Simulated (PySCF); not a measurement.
# AgF₄−: ligand-field states

What do calculations give for the ligand-field states of AgF₄−?

Programs: PySCF 2.14.0, with routines of our own; each step states its level. All values are computed. Atoms count from 0.

### 1 The system as given

5 atoms, charge -1, states of the metal's open shell are computed; geometry from: model geometry, bond lengths from ionic radii.

### 2 Ligand-field states: state-averaged CASSCF

What the job is given:

```
{"job": {"kind": "lf", "basis": {"metal": "x2c-TZVPall", "ligand": "x2c-SVPall"}, "nevpt": true}, "charge": -1, "metal": "Ag", "open_shell": "d8"}
Ag     0.000000     0.000000     0.000000
F      1.114286     1.114286     1.114286
F     -1.114286    -1.114286     1.114286
F     -1.114286     1.114286    -1.114286
F      1.114286    -1.114286    -1.114286
```

With the program's defaults for keys left out, this is: state-averaged CASSCF of the metal d shell, SC-NEVPT2 on the averaged canonical orbitals, state-interaction spin-orbit coupling.

On the command line:

```console
> OMP_NUM_THREADS=1 python lf_run.py task.json out
```

This one command runs all jobs of the session in turn.

The log of the run, shortened:

```text
basis functions 119, electrons 84, active (8e, 5o)
stage 1: DIIS on the effective Fock matrix, level shift 0.30
cycle   1  E = -5708.9686329977  dE = -5.709e+03  max|g| = 1.665e+00
cycle   2  E = -5709.9501270771  dE = -9.815e-01  max|g| = 9.975e-01
cycle   3  E = -5710.4121155962  dE = -4.620e-01  max|g| = 4.209e-01
cycle   4  E = -5710.4628740628  dE = -5.076e-02  max|g| = 8.232e-02
cycle   5  E = -5710.4723789091  dE = -9.505e-03  max|g| = 1.940e-02
cycle   6  E = -5710.4744804362  dE = -2.102e-03  max|g| = 1.071e-02
cycle   7  E = -5710.4754549960  dE = -9.746e-04  max|g| = 5.523e-03
cycle   8  E = -5710.4758192655  dE = -3.643e-04  max|g| = 3.942e-03
cycle   9  E = -5710.4760056777  dE = -1.864e-04  max|g| = 3.380e-03
cycle  10  E = -5710.4760269907  dE = -2.131e-05  max|g| = 2.035e-03
[... 6 cycles left out ...]
cycle  17  E = -5710.4760632625  dE =  4.927e-07  max|g| = 1.644e-03
cycle  18  E = -5710.4760628355  dE =  4.270e-07  max|g| = 1.648e-03
cycle  19  E = -5710.4760620234  dE =  8.122e-07  max|g| = 1.618e-03
cycle  20  E = -5710.4760612620  dE =  7.614e-07  max|g| = 1.621e-03
cycle  21  E = -5710.4760588085  dE =  2.453e-06  max|g| = 1.768e-03
cycle  22  E = -5710.4760552461  dE =  3.562e-06  max|g| = 1.957e-03
cycle  23  E = -5710.4760507493  dE =  4.497e-06  max|g| = 2.166e-03
cycle  24  E = -5710.4760441975  dE =  6.552e-06  max|g| = 2.264e-03
cycle  25  E = -5710.4760372312  dE =  6.966e-06  max|g| = 2.720e-03
cycle  26  E = -5710.4760285629  dE =  8.668e-06  max|g| = 3.019e-03
stage 2: quasi-Newton rotations from the point of smallest gradient
cycle  28  E = -5710.4760657584  dE = -2.003e-06  max|g| = 2.915e-03
cycle  29  E = -5710.4760741801  dE = -8.422e-06  max|g| = 4.008e-04
cycle  30  E = -5710.4760744512  dE = -2.712e-07  max|g| = 1.236e-04
cycle  31  E = -5710.4760744917  dE = -4.042e-08  max|g| = 2.476e-05
cycle  32  E = -5710.4760744930  dE = -1.386e-09  max|g| = 8.651e-06
converged average energy = -5710.4760744930

 mult deg   label        CASSCF/cm-1   NEVPT2/cm-1
   3   3   3T1                 0.0           0.0
   1   2   1E               9331.0        6812.5
   1   3   1T2             12310.6        8302.6
   3   3   3T2             10132.8       12265.1
   1   1   1A1             22333.9       17331.2
   3   3   3T1             19867.7       19147.2
   1   3   1T2             22998.5       21992.0
   1   3   1T1             24152.9       23528.0
   3   1   3A2             20925.9       25855.7
   1   2   1E              33577.2       36057.4
   1   1   1A1             50616.4       46009.3

spin-orbit levels / cm-1
      0.00  x1  3T1 0.99
    859.93  x3  3T1 0.98
   2185.42  x2  3T1 0.92 1E 0.04 3T2 0.04
   2645.00  x3  3T1 0.97
   8758.08  x2  1E 0.92 3T1 0.03
   9427.02  x3  1T2 0.84 3T2 0.14
  14112.05  x3  3T2 0.98
  14393.21  x2  3T2 0.94 3T1 0.05
  14962.15  x1  3T2 1.00
  15219.87  x3  3T2 0.82 1T2 0.12
  18943.98  x1  1A1 0.85 3T1 0.14
  20610.71  x3  3T1 0.92 1T2 0.06
  20801.11  x2  3T1 0.96 1E 0.03
  21851.25  x3  3T1 1.00
  22601.89  x1  3T1 0.84 1A1 0.14
  23869.57  x3  1T2 0.85 3A2 0.09 3T1 0.06
  25685.30  x3  1T1 0.99
  28752.87  x3  3A2 0.88 1T2 0.09
  38409.72  x2  1E 0.99
  48510.13  x1  1A1 0.98
```

Run time: 8.4 s. Hardware: 1 thread of Arm Neoverse V1, shared host; peak memory 0.31 GiB.

Warnings kept with the result: strongly covalent, metal-shell active space is small for this complex.

In short:

| quantity | value |
| --- | --- |
| spin-orbit constant ζ | 1485 cm⁻¹ |

Powder susceptibility:

```
T (K)  χT (cm³ K/mol)  μ(eff)
    2           0.007    0.23
    5           0.017    0.37
   10           0.035    0.53
   20           0.069    0.74
   30           0.104    0.91
   50           0.173    1.18
   75           0.259    1.44
  100           0.346    1.66
  150           0.518    2.04
  200           0.688    2.35
  250           0.848    2.60
  300           0.992    2.82
```

### 3 Ligand-field states: state-averaged CASSCF (angle to the S4 axis at 45°)

What the job is given:

```
{"job": {"kind": "lf", "basis": {"metal": "x2c-TZVPall", "ligand": "x2c-SVPall"}, "nevpt": true, "reuse": true}, "charge": -1, "metal": "Ag", "open_shell": "d8"}
Ag     0.000000     0.000000     0.000000
F      0.965000     0.965000     1.364716
F     -0.965000    -0.965000     1.364716
F     -0.965000     0.965000    -1.364716
F      0.965000    -0.965000    -1.364716
```

Method: state-averaged CASSCF of the metal d shell, SC-NEVPT2 on the averaged canonical orbitals, state-interaction spin-orbit coupling.

The log of the run:

```text
basis functions 119, electrons 84, active (8e, 5o)
start from the orbitals of the previous structure
stage 1: DIIS on the effective Fock matrix, level shift 0.30
cycle   1  E = -5709.3099100158  dE = -5.709e+03  max|g| = 5.036e+00
cycle   2  E = -5710.3621038107  dE = -1.052e+00  max|g| = 3.749e-01
cycle   3  E = -5710.4467752508  dE = -8.467e-02  max|g| = 1.313e-01
cycle   4  E = -5710.4592115187  dE = -1.244e-02  max|g| = 5.303e-02
cycle   5  E = -5710.4626107831  dE = -3.399e-03  max|g| = 2.144e-02
cycle   6  E = -5710.4633885807  dE = -7.778e-04  max|g| = 1.641e-02
cycle   7  E = -5710.4636510290  dE = -2.624e-04  max|g| = 8.295e-03
cycle   8  E = -5710.4637262193  dE = -7.519e-05  max|g| = 3.974e-03
cycle   9  E = -5710.4637484280  dE = -2.221e-05  max|g| = 2.383e-03
cycle  10  E = -5710.4637527455  dE = -4.318e-06  max|g| = 1.166e-03
cycle  11  E = -5710.4637548098  dE = -2.064e-06  max|g| = 6.036e-04
cycle  12  E = -5710.4637552218  dE = -4.119e-07  max|g| = 2.979e-04
cycle  13  E = -5710.4637554236  dE = -2.019e-07  max|g| = 1.453e-04
cycle  14  E = -5710.4637554625  dE = -3.886e-08  max|g| = 7.546e-05
cycle  15  E = -5710.4637554877  dE = -2.524e-08  max|g| = 5.334e-05
cycle  16  E = -5710.4637554966  dE = -8.868e-09  max|g| = 3.921e-05
cycle  17  E = -5710.4637555020  dE = -5.439e-09  max|g| = 2.558e-05
cycle  18  E = -5710.4637555032  dE = -1.213e-09  max|g| = 2.356e-05
cycle  19  E = -5710.4637555038  dE = -5.430e-10  max|g| = 2.040e-05
cycle  20  E = -5710.4637555043  dE = -5.521e-10  max|g| = 1.749e-05
cycle  21  E = -5710.4637555046  dE = -2.228e-10  max|g| = 1.590e-05
cycle  22  E = -5710.4637555047  dE = -1.219e-10  max|g| = 1.526e-05
cycle  23  E = -5710.4637555047  dE = -4.457e-11  max|g| = 1.523e-05
cycle  24  E = -5710.4637555048  dE = -4.457e-11  max|g| = 1.511e-05
cycle  25  E = -5710.4637555048  dE = -1.637e-11  max|g| = 1.501e-05
cycle  26  E = -5710.4637555051  dE = -2.619e-10  max|g| = 1.239e-05
cycle  27  E = -5710.4637555052  dE = -1.000e-10  max|g| = 1.122e-05
cycle  28  E = -5710.4637555054  dE = -2.246e-10  max|g| = 9.774e-06
converged average energy = -5710.4637555054

 mult deg   label        CASSCF/cm-1   NEVPT2/cm-1
   3   1   3A2                 0.0           0.0
   1   1   1B1              8540.6        6404.9
   1   1   1B2             11897.6        7820.3
   3   2   3E               7717.7       10144.0
   1   1   1A1             15450.0       12401.9
   3   2   3E              12816.5       16074.5
   1   2   1E              19971.1       18696.6
   3   2   3E              21755.9       22059.3
   1   2   1E              23813.0       24014.5
   3   1   3B2             19757.8       24475.4
   1   2   1E              27742.6       27488.5
   1   1   1A1             31020.6       32654.5
   3   1   3B1             25864.3       32694.8
   1   1   1B2             32304.0       34315.2
   3   1   3A2             33227.5       35284.3
   1   1   1A2             38183.1       39950.6
   1   1   1A1             39048.7       41236.7
   1   1   1B1             38811.7       43102.2
   1   1   1A1             56677.6       53892.9

spin-orbit levels / cm-1
      0.00  x1  3A2 0.96
    211.80  x2  3A2 0.98
   6153.59  x1  1B1 0.88 3E 0.11
   7736.37  x1  1B2 0.94 3E 0.05
   9643.98  x1  3E 0.95 3E 0.05
   9679.07  x1  3E 0.91 3E 0.06
  10504.75  x2  3E 0.97
  10929.43  x1  3E 0.95 3E 0.04
  11276.91  x1  3E 0.82 1B1 0.11 3E 0.05
  12709.87  x1  1A1 0.91 3E 0.05
  16234.88  x2  3E 0.87 1E 0.10
  16255.21  x1  3E 0.95 3E 0.05
  16468.75  x1  3E 0.88 3E 0.06
  17560.07  x1  3E 0.95 3E 0.04
  17863.79  x1  3E 0.88 1B2 0.05 3E 0.05
  18669.83  x2  1E 0.73 3E 0.12 3E 0.10
  21919.05  x1  3E 0.98
  22046.46  x1  3E 0.97
  23007.67  x2  3E 0.83 1E 0.09 3B2 0.05
  23285.21  x1  3E 0.96
  23310.02  x1  3E 1.00
  24634.19  x2  1E 0.86 3B2 0.10
  25145.23  x2  3B2 0.71 1E 0.11 1E 0.06
  25206.33  x1  3B2 0.97
  28076.14  x2  1E 0.92 3B2 0.06
  32516.91  x1  1A1 0.78 3A2 0.21
  32593.92  x1  3B1 0.71 1B2 0.27
  33973.52  x2  3B1 0.92 1E 0.03
  35956.40  x2  3A2 0.99
  36000.02  x1  1B2 0.71 3B1 0.27
```

It took 5.7 s on 1 thread of Arm Neoverse V1, shared host; peak memory 0.31 GiB.

Warnings kept with the result: strongly covalent, metal-shell active space is small for this complex.

From this job:

| quantity | value |
| --- | --- |
| spin-orbit constant ζ | 1477 cm⁻¹ |

Powder susceptibility:

```csv
T (K),χT (cm³ K/mol),μ(eff)
2,0.018,0.38
20,0.179,1.20
100,0.824,2.57
300,1.211,3.11
```

### 4 Ligand-field states: state-averaged CASSCF (angle to the S4 axis at 50°)

What the job is given:

```
{"job": {"kind": "lf", "basis": {"metal": "x2c-TZVPall", "ligand": "x2c-SVPall"}, "nevpt": true, "reuse": true}, "charge": -1, "metal": "Ag", "open_shell": "d8"}
Ag     0.000000     0.000000     0.000000
F      1.045433     1.045433     1.240580
F     -1.045433    -1.045433     1.240580
F     -1.045433     1.045433    -1.240580
F      1.045433    -1.045433    -1.240580
```

Method: state-averaged CASSCF of the metal d shell, SC-NEVPT2 on the averaged canonical orbitals, state-interaction spin-orbit coupling.

The log of the run:

```text
basis functions 119, electrons 84, active (8e, 5o)
start from the orbitals of the previous structure
stage 1: DIIS on the effective Fock matrix, level shift 0.30
cycle   1  E = -5710.1482324204  dE = -5.710e+03  max|g| = 2.305e+00
cycle   2  E = -5710.4446194958  dE = -2.964e-01  max|g| = 1.728e-01
cycle   3  E = -5710.4687159245  dE = -2.410e-02  max|g| = 7.166e-02
cycle   4  E = -5710.4724081940  dE = -3.692e-03  max|g| = 2.683e-02
cycle   5  E = -5710.4732006825  dE = -7.925e-04  max|g| = 1.296e-02
cycle   6  E = -5710.4733948435  dE = -1.942e-04  max|g| = 7.090e-03
cycle   7  E = -5710.4734631923  dE = -6.835e-05  max|g| = 4.113e-03
cycle   8  E = -5710.4734808697  dE = -1.768e-05  max|g| = 2.554e-03
cycle   9  E = -5710.4734865405  dE = -5.671e-06  max|g| = 1.453e-03
cycle  10  E = -5710.4734875053  dE = -9.648e-07  max|g| = 7.688e-04
cycle  11  E = -5710.4734879513  dE = -4.460e-07  max|g| = 3.997e-04
cycle  12  E = -5710.4734881069  dE = -1.556e-07  max|g| = 1.895e-04
cycle  13  E = -5710.4734881720  dE = -6.509e-08  max|g| = 9.108e-05
cycle  14  E = -5710.4734881775  dE = -5.482e-09  max|g| = 4.507e-05
cycle  15  E = -5710.4734881812  dE = -3.676e-09  max|g| = 4.332e-05
cycle  16  E = -5710.4734881861  dE = -4.930e-09  max|g| = 3.971e-05
cycle  17  E = -5710.4734881892  dE = -3.072e-09  max|g| = 3.189e-05
cycle  18  E = -5710.4734881913  dE = -2.125e-09  max|g| = 2.806e-05
cycle  19  E = -5710.4734881910  dE =  2.810e-10  max|g| = 2.871e-05
cycle  20  E = -5710.4734881907  dE =  2.647e-10  max|g| = 2.865e-05
cycle  21  E = -5710.4734881906  dE =  1.064e-10  max|g| = 2.811e-05
cycle  22  E = -5710.4734881901  dE =  5.484e-10  max|g| = 2.889e-05
cycle  23  E = -5710.4734881887  dE =  1.359e-09  max|g| = 3.077e-05
cycle  24  E = -5710.4734881864  dE =  2.340e-09  max|g| = 3.127e-05
cycle  25  E = -5710.4734881827  dE =  3.722e-09  max|g| = 4.382e-05
cycle  26  E = -5710.4734881701  dE =  1.254e-08  max|g| = 7.134e-05
cycle  27  E = -5710.4734881358  dE =  3.437e-08  max|g| = 1.184e-04
cycle  28  E = -5710.4734880393  dE =  9.643e-08  max|g| = 1.996e-04
cycle  29  E = -5710.4734877676  dE =  2.718e-07  max|g| = 3.356e-04
cycle  30  E = -5710.4734869770  dE =  7.906e-07  max|g| = 5.700e-04
cycle  31  E = -5710.4734846826  dE =  2.294e-06  max|g| = 9.714e-04
cycle  32  E = -5710.4734779725  dE =  6.710e-06  max|g| = 1.661e-03
stage 2: quasi-Newton rotations from the point of smallest gradient
cycle  34  E = -5710.4734881960  dE = -4.722e-09  max|g| = 1.245e-05
cycle  35  E = -5710.4734881963  dE = -3.211e-10  max|g| = 1.944e-05
cycle  36  E = -5710.4734881967  dE = -3.729e-10  max|g| = 1.782e-06
converged average energy = -5710.4734881967

 mult deg   label        CASSCF/cm-1   NEVPT2/cm-1
   3   1   3A2                 0.0           0.0
   3   2   3E               4060.7        5171.8
   1   1   1B1              8892.5        6596.5
   1   1   1B2             12090.1        8054.9
   1   1   1A1             13723.6       11404.9
   1   2   1E              16422.2       13615.0
   3   2   3E              11575.7       14292.4
   3   1   3B2             15211.7       18413.6
   3   2   3E              20738.8       20448.5
   1   2   1E              23779.1       23398.8
   1   1   1A1             26336.2       23424.9
   1   2   1E              25602.8       25188.6
   3   1   3A2             26646.2       27304.5
   1   1   1B2             27830.3       28218.6
   3   1   3B1             23569.7       29312.3
   1   1   1A2             31356.7       31882.9
   1   1   1A1             36063.5       38942.7
   1   1   1B1             36398.9       39654.7
   1   1   1A1             53551.3       49775.4

spin-orbit levels / cm-1
      0.00  x1  3A2 0.92 3E 0.06
    293.24  x2  3A2 0.95 3E 0.03
   4707.36  x1  3E 0.98
   4872.05  x1  3E 0.91 3A2 0.05 3E 0.03
   5099.78  x1  3E 0.61 1B1 0.36
   5758.66  x2  3E 0.95
   6358.09  x1  3E 0.92 1B2 0.06
   8097.32  x1  1B2 0.85 3E 0.10 3E 0.04
   8138.87  x1  1B1 0.61 3E 0.34
  11828.48  x1  1A1 0.92 3E 0.04
  13040.25  x2  1E 0.67 3E 0.27 3B2 0.03
  14806.92  x1  3E 0.98
  15070.49  x1  3E 0.91
  15579.56  x1  3E 0.97
  15589.34  x2  3E 0.70 1E 0.21 3B2 0.05
  15948.37  x1  3E 0.87 1B2 0.08
  19367.23  x1  3B2 0.96
  19385.53  x2  3B2 0.87 1E 0.05
  20548.39  x1  3E 0.97
  20698.98  x1  3E 0.96
  21351.29  x2  3E 0.92 1E 0.05
  21715.93  x1  3E 0.94
  21842.11  x1  3E 1.00
  23815.18  x1  1A1 0.88 3A2 0.11
  24116.42  x2  1E 0.95
  25808.35  x2  1E 0.91 3B1 0.03
  28145.84  x1  1B2 0.67 3B1 0.30
  28223.58  x2  3A2 0.96
  28418.18  x1  3A2 0.86 1A1 0.10
  30809.26  x2  3B1 0.90 1E 0.04
```

It took 6.5 s on 1 thread of Arm Neoverse V1, shared host; peak memory 0.31 GiB.

Warnings kept with the result: strongly covalent, metal-shell active space is small for this complex.

Key values:

```
             quantity      value
spin-orbit constant ζ  1484 cm⁻¹
```

Powder susceptibility:

```csv
T (K),χT (cm³ K/mol),μ(eff)
2,0.014,0.34
20,0.143,1.07
100,0.696,2.36
300,1.250,3.16
```

### 5 Ligand-field states: state-averaged CASSCF (angle to the S4 axis at 60°)

What the job is given:

```
{"job": {"kind": "lf", "basis": {"metal": "x2c-TZVPall", "ligand": "x2c-SVPall"}, "nevpt": true, "reuse": true}, "charge": -1, "metal": "Ag", "open_shell": "d8"}
Ag     0.000000     0.000000     0.000000
F      1.181879     1.181879     0.965000
F     -1.181879    -1.181879     0.965000
F     -1.181879     1.181879    -0.965000
F      1.181879    -1.181879    -0.965000
```

With the program's defaults for keys left out, this is: state-averaged CASSCF of the metal d shell, SC-NEVPT2 on the averaged canonical orbitals, state-interaction spin-orbit coupling.

The log of the run:

```text
basis functions 119, electrons 84, active (8e, 5o)
start from the orbitals of the previous structure
stage 1: DIIS on the effective Fock matrix, level shift 0.30
cycle   1  E = -5709.3679934480  dE = -5.709e+03  max|g| = 4.899e+00
cycle   2  E = -5710.3657747316  dE = -9.978e-01  max|g| = 3.558e-01
cycle   3  E = -5710.4550808176  dE = -8.931e-02  max|g| = 1.387e-01
cycle   4  E = -5710.4683006573  dE = -1.322e-02  max|g| = 5.358e-02
cycle   5  E = -5710.4722065794  dE = -3.906e-03  max|g| = 2.725e-02
cycle   6  E = -5710.4731239167  dE = -9.173e-04  max|g| = 1.564e-02
cycle   7  E = -5710.4733922590  dE = -2.683e-04  max|g| = 8.410e-03
cycle   8  E = -5710.4734672855  dE = -7.503e-05  max|g| = 3.812e-03
cycle   9  E = -5710.4734885740  dE = -2.129e-05  max|g| = 2.287e-03
cycle  10  E = -5710.4734921724  dE = -3.598e-06  max|g| = 1.169e-03
cycle  11  E = -5710.4734945725  dE = -2.400e-06  max|g| = 6.338e-04
cycle  12  E = -5710.4734949903  dE = -4.178e-07  max|g| = 3.231e-04
cycle  13  E = -5710.4734951851  dE = -1.948e-07  max|g| = 1.406e-04
cycle  14  E = -5710.4734952153  dE = -3.019e-08  max|g| = 8.570e-05
cycle  15  E = -5710.4734952427  dE = -2.742e-08  max|g| = 6.535e-05
cycle  16  E = -5710.4734952610  dE = -1.830e-08  max|g| = 5.125e-05
cycle  17  E = -5710.4734952723  dE = -1.126e-08  max|g| = 3.509e-05
cycle  18  E = -5710.4734952747  dE = -2.365e-09  max|g| = 2.878e-05
cycle  19  E = -5710.4734952740  dE =  6.257e-10  max|g| = 3.013e-05
cycle  20  E = -5710.4734952735  dE =  5.439e-10  max|g| = 3.117e-05
cycle  21  E = -5710.4734952725  dE =  1.033e-09  max|g| = 3.194e-05
cycle  22  E = -5710.4734952713  dE =  1.205e-09  max|g| = 3.234e-05
cycle  23  E = -5710.4734952690  dE =  2.256e-09  max|g| = 3.432e-05
cycle  24  E = -5710.4734952645  dE =  4.481e-09  max|g| = 3.806e-05
cycle  25  E = -5710.4734952553  dE =  9.250e-09  max|g| = 5.099e-05
cycle  26  E = -5710.4734952334  dE =  2.182e-08  max|g| = 7.918e-05
cycle  27  E = -5710.4734951803  dE =  5.318e-08  max|g| = 1.246e-04
cycle  28  E = -5710.4734950616  dE =  1.187e-07  max|g| = 1.991e-04
cycle  29  E = -5710.4734947675  dE =  2.941e-07  max|g| = 3.213e-04
cycle  30  E = -5710.4734940189  dE =  7.486e-07  max|g| = 5.260e-04
cycle  31  E = -5710.4734920809  dE =  1.938e-06  max|g| = 8.618e-04
cycle  32  E = -5710.4734869983  dE =  5.083e-06  max|g| = 1.414e-03
stage 2: quasi-Newton rotations from the point of smallest gradient
cycle  34  E = -5710.4734952818  dE = -7.092e-09  max|g| = 1.613e-05
cycle  35  E = -5710.4734952824  dE = -6.185e-10  max|g| = 2.666e-05
cycle  36  E = -5710.4734952830  dE = -6.412e-10  max|g| = 2.038e-06
converged average energy = -5710.4734952830

 mult deg   label        CASSCF/cm-1   NEVPT2/cm-1
   3   2   3E                  0.0           0.0
   1   1   1A1              5587.9        2335.2
   3   1   3A2              4543.0        5788.3
   1   2   1E              12131.4        8112.3
   3   1   3B2              8601.5       11056.9
   1   1   1B1             14900.5       13252.3
   1   1   1B2             16784.6       14697.5
   3   2   3E              13174.3       15788.6
   3   1   3A2             17273.3       16096.8
   1   1   1A2             20501.4       19823.3
   1   1   1B2             22706.6       20724.0
   1   1   1A1             25154.8       21526.9
   3   2   3E              23852.2       23994.8
   1   2   1E              25578.4       25311.5
   3   1   3B1             22410.5       27845.5
   1   2   1E              28669.4       28738.7
   1   1   1A1             35271.8       37791.7
   1   1   1B1             34841.0       37844.1
   1   1   1A1             52449.1       48393.1

spin-orbit levels / cm-1
      0.00  x1  3E 0.92 1A1 0.05
    396.29  x1  3E 0.99
   1111.33  x2  3E 0.95
   1854.64  x1  3E 0.95 3B2 0.03
   2173.68  x1  3E 0.98
   3350.75  x1  1A1 0.82 3A2 0.13
   7152.06  x2  3A2 0.92 1E 0.04
   7527.07  x1  3A2 0.80 1A1 0.11 3E 0.05
   8788.36  x2  1E 0.81 3B2 0.11
  12778.73  x1  3B2 0.91 1B1 0.06
  13068.86  x2  3B2 0.86 1E 0.09
  14542.32  x1  1B1 0.88 3B2 0.05 3E 0.04
  14905.72  x1  1B2 0.66 3E 0.31
  17031.60  x1  3E 0.97
  17420.91  x1  3E 0.94 3A2 0.04
  17445.70  x2  3E 0.55 3A2 0.41
  17610.71  x1  3A2 0.97
  17811.54  x1  3E 0.97
  17894.94  x2  3A2 0.55 3E 0.37 1E 0.05
  18268.50  x1  3E 0.61 1B2 0.28 3B1 0.05
  21558.20  x1  1A2 0.97
  22358.83  x1  1B2 0.94 3E 0.05
  22644.13  x1  1A1 0.85 3E 0.14
  25232.32  x1  3E 0.95 1B1 0.04
  25261.23  x1  3E 0.96 1B2 0.04
  25425.66  x2  3E 0.80 1E 0.15
  26201.14  x1  3E 1.00
  26481.32  x1  3E 0.83 1A1 0.14
  26635.89  x2  1E 0.68 3E 0.19 3B1 0.13
  29927.33  x2  1E 0.46 3B1 0.42 1E 0.10
```

Wall time 6.6 s (1 thread of Arm Neoverse V1, shared host); peak memory 0.31 GiB.

Warnings kept with the result: strongly covalent, metal-shell active space is small for this complex.

Key values:

```csv
quantity,value
spin-orbit constant ζ,1485 cm⁻¹
```

Powder susceptibility:

```
T (K)  χT (cm³ K/mol)  μ(eff)
    2           0.009    0.27
   20           0.090    0.85
  100           0.450    1.90
  300           1.071    2.93
```

(Part 1 of 2 ends here.)
